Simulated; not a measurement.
# BeS4: one candidate of a structure search, part 2 of 3

Aim: relax a trial structure of BeS4 and see where it ends.

DFT PBE, scalar-relativistic, plane waves, PAW. Earlier steps stand in the parts before.

## 3. A loose first relaxation

input.yaml

```yaml
crystal:
  lattice:
    - [-3.19806417, 3.19806417, 3.19806417]
    - [3.19806417, -3.19806417, 3.19806417]
    - [3.19806417, 3.19806417, -3.19806417]
  atoms:
    - { symbol: Be, position: [0.0, 0.0, 0.0] }
    - { symbol: S, position: [0.34400001, 0.34400001, 0.34400001] }
    - { symbol: S, position: [0.65599999, 0.0, 0.0] }
    - { symbol: S, position: [0.0, 0.0, 0.65599999] }
    - { symbol: S, position: [0.0, 0.65599999, 0.0] }
basis:
  ecutwfc: 420
kpoints:
  mp_grid: { grid: [4, 4, 4] }
hamiltonian:
  xc: pbe
scf:
  occupations: { method: gaussian, width: 0.1 }
  lower_state_search: "off"
output:
  forces: true
  stress: true
  eigenvalues: true
relax:
  adjacent_minimum: "off"
  f_tol: 0.04
  max_steps: 70
  cell: { stress_tol: 0.4 }
```

The run is started by

```bash
$ dft run input.yaml --threads 1 --pin off --max-ram 2560MiB --backend cpu --events-out ev --progress --plain --runs-dir out
```

Log:

```text
Warning: RAYON_NUM_THREADS=1 ignored (pool sized by the plan → 1); use --threads N
Engine: dft, x86_64-unknown-linux-gnu
Pseudopotentials: kind: paw
Pseudopotential: Be, paw, valence charge 2, recommended cutoff 420 eV (normal), Be.paw
Pseudopotential: S, paw, valence charge 6, recommended cutoff 420 eV (normal), S.paw
Functional definition: PBE
  parameter kappa = 0.804
  parameter beta = 0.06672455060314922
  exchange = pbe_x(kappa = kappa, mu = beta*pi^2/3)
  correlation = pbe_c(beta = beta)
Crystal: 5 atoms, lattice volume = 130.834 Å³
Basis set: ecut = 420 eV, 2587 PW (Γ), exchange–correlation on 80×80×80 points (8 copies of the dense FFT grid, shifted against one another)
Bands: 18, of which v1, the nominal top of the filled ones, is band 13 counted from 1 (12 counted from 0)
Symmetry: 24 space group operations
Space group: I-43m (ITA 217), of the structure as read, at distance tolerance 5.1e-5 Å
k-points: 8 of 64 (time reversal used)
Non-local potential: Be, projectors of the file, l = 0: 2, l = 1: 2, l = 2: 1
Non-local potential: S, projectors of the file, l = 0: 2, l = 1: 2, l = 2: 2
PAW form: soft (Blöchl's): semilocal exchange-correlation on the pseudo side does not see the compensation charge
PAW one-centre angular grid: Be, 110 points (default); XC on 64 Gauss nodes
PAW one-centre angular grid: S, 110 points (default); XC on 64 Gauss nodes
Initial density: superposition of atomic densities (neutral atoms: chi_scale 0, normalization atom), corrected by the library's trained network
Initial wavefunctions: pseudopotential atomic-orbital guess
Functional: x = pbe(κ = 0.804, μ = 0.2195149727645171), c = pbe(β = 0.06672455060314922)
SCF iter   1: F=—  HF=-3695.999226 eV  |F-HF|=—  |Δ(HF+E_count)|=         —  Δρ=4.34e-3  dr2=2.07e-2  ethr=1.77e-3  ⟨swp⟩=7.6  Hψ=879  notcnv=0
preconditioner: auto → LDOS  [metal: Δε(μ)=0.037 eV  Ē_g=7.965 eV  σ=0.100 eV  W_gap=0.21  n_scr=18 (ndim 8)  ℏωp=16.6 eV  f_vac=0.038  D(μ)=9.57/eV (n_scr^D=86)  β→1.0]
SCF iter   2: F=—  HF=-3695.997816 eV  |F-HF|=—  |Δ(HF+E_count)|=   1.41e-3  Δρ=1.80e-3  dr2=2.60e-3  ethr=7.97e-5  ⟨swp⟩=2.2  Hψ=330  notcnv=0  defer=1
SCF iter   3: F=—  HF=-3695.997804 eV  |F-HF|=—  |Δ(HF+E_count)|=   1.20e-5  Δρ=4.40e-4  dr2=1.44e-4  ethr=1.00e-5  ⟨swp⟩=2.1  Hψ=241  notcnv=0  defer=1
SCF iter   4: F=—  HF=-3695.997907 eV  |F-HF|=—  |Δ(HF+E_count)|=   1.03e-4  Δρ=1.27e-4  dr2=4.06e-5  ethr=5.53e-7  ⟨swp⟩=2.1  Hψ=246  notcnv=0  defer=1
SCF iter   5: F=—  HF=-3695.997960 eV  |F-HF|=—  |Δ(HF+E_count)|=   5.26e-5  Δρ=2.92e-5  dr2=2.93e-6  ethr=1.56e-7  ⟨swp⟩=2.5  Hψ=219  notcnv=0  defer=1
SCF iter   6: F=-3695.997959 eV  HF=-3695.997959 eV  |F-HF|=4.44e-8  |Δ(HF+E_count)|=   5.87e-7  Δρ=4.64e-6  dr2=2.65e-8  ethr=3.85e-10  ⟨swp⟩=5.4  Hψ=786  notcnv=0
SCF 1 converged in 6 iterations: F = -3695.997959 eV  dr2 = 2.65e-8
relax step   1: F+E_penalty+E_count = -3695.99795901 eV  Δ(F+E_penalty+E_count) = +0.000e0 eV  max|allowed force component| = 9.202e-1 eV/Å  Δτ_max = 0.0000 Å  P = -0.304 GPa  Ω = 130.834 Å³  (6 SCF iters, dr2 threshold 1.00e-7 eV, accepted)
Crystal: 5 atoms, lattice volume = 113.039 Å³
Basis set: ecut = 420 eV, 2171 PW (Γ), exchange–correlation on 80×80×80 points (8 copies of the dense FFT grid, shifted against one another)
Initial density: handed on by an earlier stage of this run
Initial wavefunctions: those handed on with the density
iter 1 solved again at ethr=1.76e-4 eV; its pass at ethr=3.10e-3 eV (dr2=4.57e-2 eV) is discarded
SCF iter   1: F=—  HF=-3696.965621 eV  |F-HF|=—  |Δ(HF+E_count)|=         —  Δρ=7.45e-3  dr2=4.47e-2  ethr=1.76e-4  ⟨swp⟩=1.0  Hψ=929  notcnv=0
preconditioner: auto → Resta (q_TF=auto, 2.136 Å⁻¹)  ε∞=5.7  [insulator: Δε(μ)=0.159 eV  Ē_g=8.209 eV  σ=0.100 eV  W_gap=0.54  n_scr=18 (ndim 8)  ℏωp=17.8 eV  f_vac=0.001  D(μ)=4.09/eV (n_scr^D=42)  ε∞_Penn≈5.7]
SCF iter   2: F=—  HF=-3696.954692 eV  |F-HF|=—  |Δ(HF+E_count)|=   1.09e-2  Δρ=3.59e-3  dr2=9.13e-3  ethr=1.72e-4  ⟨swp⟩=2.0  Hψ=218  notcnv=0
SCF iter   3: F=—  HF=-3696.952732 eV  |F-HF|=—  |Δ(HF+E_count)|=   1.96e-3  Δρ=4.41e-4  dr2=2.17e-4  ethr=3.51e-5  ⟨swp⟩=3.0  Hψ=258  notcnv=0
SCF iter   4: F=—  HF=-3696.952879 eV  |F-HF|=—  |Δ(HF+E_count)|=   1.46e-4  Δρ=1.04e-4  dr2=1.91e-5  ethr=8.35e-7  ⟨swp⟩=2.8  Hψ=247  notcnv=0
SCF iter   5: F=—  HF=-3696.952910 eV  |F-HF|=—  |Δ(HF+E_count)|=   3.13e-5  Δρ=2.08e-5  dr2=7.90e-7  ethr=7.34e-8  ⟨swp⟩=2.1  Hψ=231  notcnv=0
SCF iter   6: F=-3696.952912 eV  HF=-3696.952912 eV  |F-HF|=6.60e-8  |Δ(HF+E_count)|=   1.76e-6  Δρ=4.30e-6  dr2=1.89e-8  ethr=1.92e-9  ⟨swp⟩=6.9  Hψ=724  notcnv=0
SCF 2 converged in 6 iterations: F = -3696.952912 eV  dr2 = 1.89e-8
relax step   2: F+E_penalty+E_count = -3696.95291186 eV  Δ(F+E_penalty+E_count) = -9.550e-1 eV  max|allowed force component| = 8.565e-1 eV/Å  Δτ_max = 0.1343 Å  P = -1.921 GPa  Ω = 113.039 Å³  energy of the carried Pulay correction = +4.390e-4 eV  (6 SCF iters, dr2 threshold 5.00e-7 eV, accepted)
Crystal: 5 atoms, lattice volume = 96.520 Å³
Basis set: ecut = 420 eV, 1865 PW (Γ), exchange–correlation on 80×80×80 points (8 copies of the dense FFT grid, shifted against one another)
iter 1 solved again at ethr=3.74e-4 eV; its pass at ethr=3.10e-3 eV (dr2=9.72e-2 eV) is discarded
SCF iter   1: F=—  HF=-3697.886843 eV  |F-HF|=—  |Δ(HF+E_count)|=         —  Δρ=1.09e-2  dr2=9.58e-2  ethr=3.74e-4  ⟨swp⟩=1.0  Hψ=962  notcnv=0
preconditioner: auto → Resta (q_TF=auto, 2.193 Å⁻¹)  ε∞=6.1  [insulator: Δε(μ)=0.150 eV  Ē_g=8.532 eV  σ=0.100 eV  W_gap=0.59  n_scr=18 (ndim 8)  ℏωp=19.3 eV  f_vac=0.000  D(μ)=3.38/eV (n_scr^D=18)  ε∞_Penn≈6.1]
SCF iter   2: F=—  HF=-3697.862732 eV  |F-HF|=—  |Δ(HF+E_count)|=   2.41e-2  Δρ=5.43e-3  dr2=2.34e-2  ethr=3.69e-4  ⟨swp⟩=1.1  Hψ=154  notcnv=0
SCF iter   3: F=—  HF=-3697.856552 eV  |F-HF|=—  |Δ(HF+E_count)|=   6.18e-3  Δρ=5.89e-4  dr2=4.51e-4  ethr=8.99e-5  ⟨swp⟩=2.8  Hψ=237  notcnv=0
SCF iter   4: F=—  HF=-3697.856734 eV  |F-HF|=—  |Δ(HF+E_count)|=   1.82e-4  Δρ=1.55e-4  dr2=5.00e-5  ethr=1.73e-6  ⟨swp⟩=2.6  Hψ=250  notcnv=0
SCF iter   5: F=—  HF=-3697.856775 eV  |F-HF|=—  |Δ(HF+E_count)|=   4.13e-5  Δρ=4.80e-5  dr2=1.59e-6  ethr=1.92e-7  ⟨swp⟩=2.1  Hψ=237  notcnv=0
SCF iter   6: F=-3697.856778 eV  HF=-3697.856778 eV  |F-HF|=7.78e-8  |Δ(HF+E_count)|=   2.68e-6  Δρ=5.21e-6  dr2=2.21e-8  ethr=1.92e-9  ⟨swp⟩=6.6  Hψ=717  notcnv=0
SCF 3 converged in 6 iterations: F = -3697.856778 eV  dr2 = 2.21e-8
relax step   3: F+E_penalty+E_count = -3697.85677800 eV  Δ(F+E_penalty+E_count) = -9.039e-1 eV  max|allowed force component| = 5.993e-1 eV/Å  Δτ_max = 0.1482 Å  P = -0.981 GPa  Ω = 96.520 Å³  energy of the carried Pulay correction = +9.084e-4 eV  (6 SCF iters, dr2 threshold 5.00e-7 eV, accepted)
Crystal: 5 atoms, lattice volume = 81.904 Å³
Basis set: ecut = 420 eV, 1553 PW (Γ), exchange–correlation on 80×80×80 points (8 copies of the dense FFT grid, shifted against one another)
iter 1 solved again at ethr=3.89e-4 eV; its pass at ethr=3.10e-3 eV (dr2=1.01e-1 eV) is discarded
SCF iter   1: F=—  HF=-3698.154150 eV  |F-HF|=—  |Δ(HF+E_count)|=         —  Δρ=1.27e-2  dr2=1.01e-1  ethr=3.89e-4  ⟨swp⟩=1.0  Hψ=964  notcnv=0
preconditioner: auto → Kerker (q_TF=auto, 2.253 Å⁻¹)  [metal: Δε(μ)=0.062 eV  Ē_g=9.001 eV  σ=0.100 eV  W_gap=0.32  n_scr=12 (ndim 8)  ℏωp=20.9 eV  f_vac=0.000  D(μ)=5.58/eV (n_scr^D=54)]
SCF iter   2: F=—  HF=-3698.130762 eV  |F-HF|=—  |Δ(HF+E_count)|=   2.34e-2  Δρ=6.89e-3  dr2=3.26e-2  ethr=3.88e-4  ⟨swp⟩=1.0  Hψ=144  notcnv=0
SCF iter   3: F=—  HF=-3698.121260 eV  |F-HF|=—  |Δ(HF+E_count)|=   9.50e-3  Δρ=9.68e-4  dr2=1.17e-3  ethr=1.26e-4  ⟨swp⟩=2.6  Hψ=249  notcnv=0
SCF iter   4: F=—  HF=-3698.121593 eV  |F-HF|=—  |Δ(HF+E_count)|=   3.33e-4  Δρ=2.36e-4  dr2=7.37e-5  ethr=4.49e-6  ⟨swp⟩=2.6  Hψ=251  notcnv=0
SCF iter   5: F=—  HF=-3698.121656 eV  |F-HF|=—  |Δ(HF+E_count)|=   6.28e-5  Δρ=6.27e-5  dr2=3.52e-6  ethr=2.83e-7  ⟨swp⟩=2.1  Hψ=226  notcnv=0
SCF iter   6: F=-3698.121662 eV  HF=-3698.121662 eV  |F-HF|=1.93e-7  |Δ(HF+E_count)|=   6.53e-6  Δρ=1.03e-5  dr2=6.32e-8  ethr=1.92e-9  ⟨swp⟩=7.1  Hψ=765  notcnv=0
SCF 4 converged in 6 iterations: F = -3698.121662 eV  dr2 = 6.32e-8
relax step   4: F+E_penalty+E_count = -3698.12166234 eV  Δ(F+E_penalty+E_count) = -2.649e-1 eV  max|allowed force component| = 1.388e-1 eV/Å  Δτ_max = 0.1724 Å  P = +4.690 GPa  Ω = 81.904 Å³  energy of the carried Pulay correction = +1.384e-3 eV  (6 SCF iters, dr2 threshold 5.00e-7 eV, accepted)
Crystal: 5 atoms, lattice volume = 88.063 Å³
Basis set: ecut = 420 eV, 1721 PW (Γ), exchange–correlation on 80×80×80 points (8 copies of the dense FFT grid, shifted against one another)
iter 1 solved again at ethr=1.84e-4 eV; its pass at ethr=3.10e-3 eV (dr2=4.79e-2 eV) is discarded
SCF iter   1: F=—  HF=-3698.207605 eV  |F-HF|=—  |Δ(HF+E_count)|=         —  Δρ=4.87e-3  dr2=4.87e-2  ethr=1.84e-4  ⟨swp⟩=1.0  Hψ=911  notcnv=0
preconditioner: auto → Kerker (q_TF=auto, 2.226 Å⁻¹)  [metal: Δε(μ)=0.018 eV  Ē_g=8.668 eV  σ=0.100 eV  W_gap=0.10  n_scr=12 (ndim 8)  ℏωp=20.2 eV  f_vac=0.000  D(μ)=6.43/eV (n_scr^D=78)]
SCF iter   2: F=—  HF=-3698.196299 eV  |F-HF|=—  |Δ(HF+E_count)|=   1.13e-2  Δρ=2.72e-3  dr2=1.74e-2  ethr=1.84e-4  ⟨swp⟩=1.0  Hψ=144  notcnv=0
preconditioner: auto → none  [insulator: Δε(μ)=0.171 eV  Ē_g=8.660 eV  σ=0.100 eV  W_gap=0.53  n_scr=12 (ndim 8)  ℏωp=20.2 eV  f_vac=0.000  D(μ)=6.53/eV (n_scr^D=78)  ε∞_Penn≈6.4]
SCF iter   3: F=—  HF=-3698.191003 eV  |F-HF|=—  |Δ(HF+E_count)|=   5.30e-3  Δρ=4.52e-4  dr2=1.13e-4  ethr=6.68e-5  ⟨swp⟩=2.2  Hψ=222  notcnv=0
SCF iter   4: F=—  HF=-3698.191034 eV  |F-HF|=—  |Δ(HF+E_count)|=   3.08e-5  Δρ=7.15e-5  dr2=6.41e-6  ethr=4.34e-7  ⟨swp⟩=2.2  Hψ=252  notcnv=0
iter 5 did not close the SCF: its close was put off for the readings that it lacked (scf_convergence_deferred on its scf_iter line)
SCF iter   5: F=-3698.191037 eV  HF=-3698.191037 eV  |F-HF|=5.41e-11  |Δ(HF+E_count)|=   2.85e-6  Δρ=1.33e-5  dr2=1.40e-7  ethr=2.47e-8  ⟨swp⟩=2.0  Hψ=243  notcnv=0
SCF iter   6: F=-3698.191037 eV  HF=-3698.191037 eV  |F-HF|=2.23e-10  |Δ(HF+E_count)|=   5.58e-8  Δρ=1.93e-6  dr2=3.69e-9  ethr=5.37e-10  ⟨swp⟩=3.5  Hψ=614  notcnv=0
SCF 5 converged in 6 iterations: F = -3698.191037 eV  dr2 = 3.69e-9
relax step   5: F+E_penalty+E_count = -3698.19103696 eV  Δ(F+E_penalty+E_count) = -6.937e-2 eV  max|allowed force component| = 5.808e-2 eV/Å  Δτ_max = 0.0156 Å  P = -0.275 GPa  Ω = 88.063 Å³  energy of the carried Pulay correction = +1.176e-3 eV  (6 SCF iters, dr2 threshold 5.00e-7 eV, accepted)
Crystal: 5 atoms, lattice volume = 87.263 Å³
iter 1 solved again at ethr=4.10e-6 eV; its pass at ethr=3.10e-3 eV (dr2=1.07e-3 eV) is discarded
SCF iter   1: F=—  HF=-3698.196428 eV  |F-HF|=—  |Δ(HF+E_count)|=         —  Δρ=1.16e-3  dr2=1.08e-3  ethr=4.10e-6  ⟨swp⟩=2.6  Hψ=872  notcnv=0
preconditioner: auto → Kerker (q_TF=auto, 2.230 Å⁻¹)  [metal: Δε(μ)=0.033 eV  Ē_g=8.694 eV  σ=0.100 eV  W_gap=0.18  n_scr=12 (ndim 8)  ℏωp=20.3 eV  f_vac=0.000  D(μ)=6.26/eV (n_scr^D=78)]
SCF iter   2: F=—  HF=-3698.196193 eV  |F-HF|=—  |Δ(HF+E_count)|=   2.35e-4  Δρ=6.22e-4  dr2=3.22e-4  ethr=4.10e-6  ⟨swp⟩=1.1  Hψ=145  notcnv=0
SCF iter   3: F=—  HF=-3698.196090 eV  |F-HF|=—  |Δ(HF+E_count)|=   1.03e-4  Δρ=6.69e-5  dr2=5.49e-6  ethr=1.24e-6  ⟨swp⟩=2.1  Hψ=209  notcnv=0
SCF iter   4: F=—  HF=-3698.196079 eV  |F-HF|=—  |Δ(HF+E_count)|=   1.07e-5  Δρ=2.13e-5  dr2=2.98e-7  ethr=2.11e-8  ⟨swp⟩=2.0  Hψ=226  notcnv=0
iter 5 did not close the SCF: its close was put off for the readings that it lacked (scf_convergence_deferred on its scf_iter line)
SCF iter   5: F=-3698.196079 eV  HF=-3698.196079 eV  |F-HF|=3.48e-8  |Δ(HF+E_count)|=   2.63e-7  Δρ=4.57e-6  dr2=3.44e-8  ethr=1.15e-9  ⟨swp⟩=2.2  Hψ=235  notcnv=0
SCF iter   6: F=-3698.196079 eV  HF=-3698.196079 eV  |F-HF|=1.50e-9  |Δ(HF+E_count)|=   4.49e-8  Δρ=1.20e-6  dr2=2.36e-9  ethr=1.32e-10  ⟨swp⟩=2.0  Hψ=472  notcnv=0
the search or the solves at the SCF's close seem to have found levels that the self-consistency loop had missed (the run counts 1). By its estimate they hold under 1e-12 electrons; where the run keeps them, the occupations were computed again with them
SCF 6 converged in 6 iterations: F = -3698.196079 eV  dr2 = 2.36e-9
relax step   6: F+E_penalty+E_count = -3698.19607929 eV  Δ(F+E_penalty+E_count) = -5.042e-3 eV  max|allowed force component| = 3.374e-2 eV/Å  Δτ_max = 0.0158 Å  P = +0.006 GPa  Ω = 87.263 Å³  energy of the carried Pulay correction = +1.202e-3 eV  (6 SCF iters, dr2 threshold 2.11e-7 eV, accepted)
Basis set: ecut = 420 eV, 1721 PW (Γ), exchange–correlation on 72×72×72 points (8 copies of the dense FFT grid, shifted against one another)
Initial wavefunctions: pseudopotential atomic-orbital guess (no wavefunctions were taken with the density)
iter 1 solved again at ethr=3.12e-7 eV; its pass at ethr=3.10e-3 eV (dr2=8.11e-5 eV) is discarded
SCF iter   1: F=—  HF=-3698.195166 eV  |F-HF|=—  |Δ(HF+E_count)|=         —  Δρ=1.02e-4  dr2=6.71e-7  ethr=3.12e-7  ⟨swp⟩=3.0  Hψ=1233  notcnv=0
preconditioner: auto → Kerker (q_TF=auto, 2.230 Å⁻¹)  [metal: Δε(μ)=0.033 eV  Ē_g=8.693 eV  σ=0.100 eV  W_gap=0.18  n_scr=12 (ndim 8)  ℏωp=20.3 eV  f_vac=0.000  D(μ)=6.26/eV (n_scr^D=78)]
SCF iter   2: F=—  HF=-3698.195170 eV  |F-HF|=—  |Δ(HF+E_count)|=   4.19e-6  Δρ=5.34e-5  dr2=1.85e-7  ethr=2.58e-9  ⟨swp⟩=2.4  Hψ=231  notcnv=0
iter 3 did not close the SCF: its close was put off for the readings that it lacked (scf_convergence_deferred on its scf_iter line)
SCF iter   3: F=-3698.195171 eV  HF=-3698.195171 eV  |F-HF|=2.36e-10  |Δ(HF+E_count)|=   1.46e-6  Δρ=1.10e-6  dr2=8.02e-10  ethr=7.11e-10  ⟨swp⟩=2.1  Hψ=244  notcnv=0
iter 4 did not close the SCF: its close was put off for the readings that it lacked (scf_convergence_deferred on its scf_iter line)
SCF iter   4: F=-3698.195171 eV  HF=-3698.195171 eV  |F-HF|=2.18e-11  |Δ(HF+E_count)|=  5.09e-10  Δρ=3.22e-7  dr2=1.46e-10  ethr=3.08e-12  ⟨swp⟩=2.2  Hψ=240  notcnv=0
iter 5 did not close the SCF: its close was put off for the readings that it lacked (scf_convergence_deferred on its scf_iter line)
SCF iter   5: F=-3698.195171 eV  HF=-3698.195171 eV  |F-HF|=8.19e-12  |Δ(HF+E_count)|=  6.00e-11  Δρ=9.22e-8  dr2=1.07e-11  ethr=1.00e-12  ⟨swp⟩=2.5  Hψ=218  notcnv=0
SCF iter   6: F=-3698.195171 eV  HF=-3698.195171 eV  |F-HF|=9.09e-13  |Δ(HF+E_count)|=  1.18e-11  Δρ=2.51e-8  dr2=4.96e-13  ethr=1.00e-12  ⟨swp⟩=2.1  Hψ=368  notcnv=0
SCF 7 converged in 6 iterations: F = -3698.195171 eV  dr2 = 4.96e-13
relax step   7: F+E_penalty+E_count = -3698.19517147 eV  Δ(F+E_penalty+E_count) = +9.078e-4 eV  max|allowed force component| = 3.376e-2 eV/Å  Δτ_max = 0.0000 Å  P = +0.003 GPa  Ω = 87.263 Å³  stress off target by 2.86e-3 GPa  SCF on the basis re-selected at this cell (its energy is not comparable with the rows above)  (6 SCF iters)
basis re-selected at this cell: Δ(F+E_penalty+E_count) = +9.078e-4 eV, ΔP = -0.003 GPa vs the last step (what re-selecting the basis moved, of the pressure what is left beyond the Pulay correction that the steps carried, after the strain that the cell walked since its last selection, with what the two solves' SCF thresholds leave and, on support functions, any second-order correction that the steps lacked; it is no measure of the basis error at this ecutwfc). The dense FFT grid was sized anew with the basis: this SCF ran on 36×36×36 points, the steps before it on 40×40×40, so part of this shift can come from that change (see relax.cell in the input reference). This SCF's stress stands 2.86e-3 GPa from its target on what of the cell is left free (relax.cell.stress_tol is 4.00e-1 GPa) and its largest allowed force component is 3.38e-2 eV/Å (relax.f_tol is 4.00e-2 eV/Å): within both
SCF converged after 6 iterations
Free energy (F): -3698.195171 eV
Harris-Foulkes:  -3698.195171 eV  (|F-HF|=9.09e-13)
Internal energy: -3698.163893 eV  (E = F + TS)
E sigma→0 (E₀):  -3698.179532 eV
Entropy (-TS):   -0.031279 eV (-6.256 meV/atom)
Fermi energy:    5.873249 eV
--- Per-component energies (eV) ---
  E_band       = 1.942517
  E_kinetic    = 436.787115
  E_local      = -390.273295  (includes V_loc(G=0)·N_el)
  E_nonlocal   = 121.586723
  E_hartree    = 108.955350
  E_xc         = -402.477706
  E_vxc        = -363.067901  (∫ρ·V_xc dr)
  E_paw        = -2460.176617  (= ΣΔE_a)
  E_vpaw       = -21.000823  (= ΣTr[D̂ρ^β])
  E_aug_tail   = 0.000006  (compensation charges beyond the density's cutoff)
  E_ewald      = -1112.565470
  E_smearing   = -0.031279  (= −TS)
  E_closure    = -0.000000  (closes the sum)
  Σ components = -3698.195171   (vs F -3698.195171, Δ=0.00e0)
--- Forces (eV/Å), atoms counted from 1 ---
  atom   1  Be     0.00000000    -0.00000000     0.00000000
  atom   2  S      0.03375518     0.03375518     0.03375518
  atom   3  S      0.03375518    -0.03375518    -0.03375518
  atom   4  S     -0.03375518    -0.03375518     0.03375518
  atom   5  S     -0.03375518     0.03375518    -0.03375518
  max |Σ_I F_I| component: 8.33e-17 eV/Å
--- Stress (GPa, compression-positive) ---
        0.002861       0.000000      -0.000000
        0.000000       0.002861      -0.000000
       -0.000000      -0.000000       0.002861
  P = ⅓ Tr σ = 0.0029 GPa (0.029 kbar)
--- Band table (eV; the first three rows and the last of 8) ---
  k-point 0: bands = ["-9.0978", "-5.3594", "-5.3594", "-5.3594", "0.5335", "0.5335", "0.5335", "2.2324", "2.2324", "2.2324", "3.7224", "6.8056", "6.8056", "6.8056", "7.0226", "7.0226", "11.4217", "11.4217"]
  k-point 1: bands = ["-8.6879", "-6.0800", "-5.6482", "-5.4716", "0.4752", "0.5552", "1.3659", "2.3955", "2.5135", "3.2370", "4.5143", "5.2657", "5.3889", "6.8895", "7.2373", "7.2532", "11.3537", "11.6922"]
  k-point 2: bands = ["-7.6928", "-7.3819", "-5.8801", "-5.5771", "0.4452", "0.5111", "2.8656", "3.1363", "3.3900", "3.6570", "3.7634", "4.7811", "5.1189", "5.8576", "6.7273", "6.9505", "11.2640", "12.2117"]
  k-point 7: bands = ["-7.0826", "-7.0826", "-7.0826", "-5.0158", "-0.2873", "0.3298", "0.3298", "3.1173", "3.1173", "3.1173", "5.7548", "5.7548", "5.7548", "7.8255", "7.8255", "7.8255", "12.1104", "12.1104"]
--- Relaxed structure (6 steps of the walk, 6 accepted, 1 SCFs on fresh bases) ---
  F+E_penalty+E_count = -3698.19517147 eV   max|allowed force component| = 3.376e-2 eV/Å   (the final SCF, on the basis selected at the relaxed cell)
  cell:  # Å, volume = 87.2633 Å³
    - [-2.794198470936469, 2.794198470936469, 2.794198470936469]
    - [2.794198470936469, -2.794198470936469, 2.794198470936469]
    - [2.794198470936469, 2.794198470936469, -2.794198470936469]
  atoms:
    - { symbol: Be, position: [-3.525789976205901e-18, -3.851247512471062e-18, -1.8442593721692403e-18] }
    - { symbol: S, position: [0.42615507540732317, 0.42615507540732317, 0.42615507540732317] }
    - { symbol: S, position: [0.5738449245926769, 0.0, 0.0] }
    - { symbol: S, position: [-5.551115123125783e-17, 0.0, 0.5738449245926769] }
    - { symbol: S, position: [0.0, 0.5738449245926769, 0.0] }
```

It took 11 s on 1 thread of Intel Xeon Platinum 8488C (Sapphire Rapids), shared host; peak memory 0.39 GiB.

The steps of the relaxation:

| step | energy from step 1 (eV/cell) | largest force component (eV/Å) | pressure (GPa) | volume (Å³) |
| --- | --- | --- | --- | --- |
| 1 | 0.0000 | 0.9202 | -0.30 | 130.83 |
| 2 | -0.9550 | 0.8565 | -1.92 | 113.04 |
| 3 | -1.8588 | 0.5993 | -0.98 | 96.52 |
| 4 | -2.1237 | 0.1388 | 4.69 | 81.90 |
| 5 | -2.1931 | 0.0581 | -0.28 | 88.06 |
| 6 | -2.1981 | 0.0337 | 0.01 | 87.26 |
| 7 | -2.1972 | 0.0338 | 0.00 | 87.26 |

Step 1 is the start. Step 7 repeats the geometry before it on a plane-wave basis chosen anew for that cell, so its energy need not be comparable with the rows above.

Lengths and angles in the start's conventional setting:

|  | before | after | change |
| --- | --- | --- | --- |
| a (Å) | 6.396 | 5.588 | -12.6 % |
| b (Å) | 6.396 | 5.588 | -12.6 % |
| c (Å) | 6.396 | 5.588 | -12.6 % |
| volume (Å³/atom) | 26.17 | 17.45 | -33.3 % |
| shortest distance (Å) | 1.905 | 2.062 | +8.2 % |
| space group (0.01 Å) | I-43m | I-43m | same |

The run keeps the 24 symmetry operations of the start, so it could not have lowered the symmetry.

(Continued in part 3 of 3.)
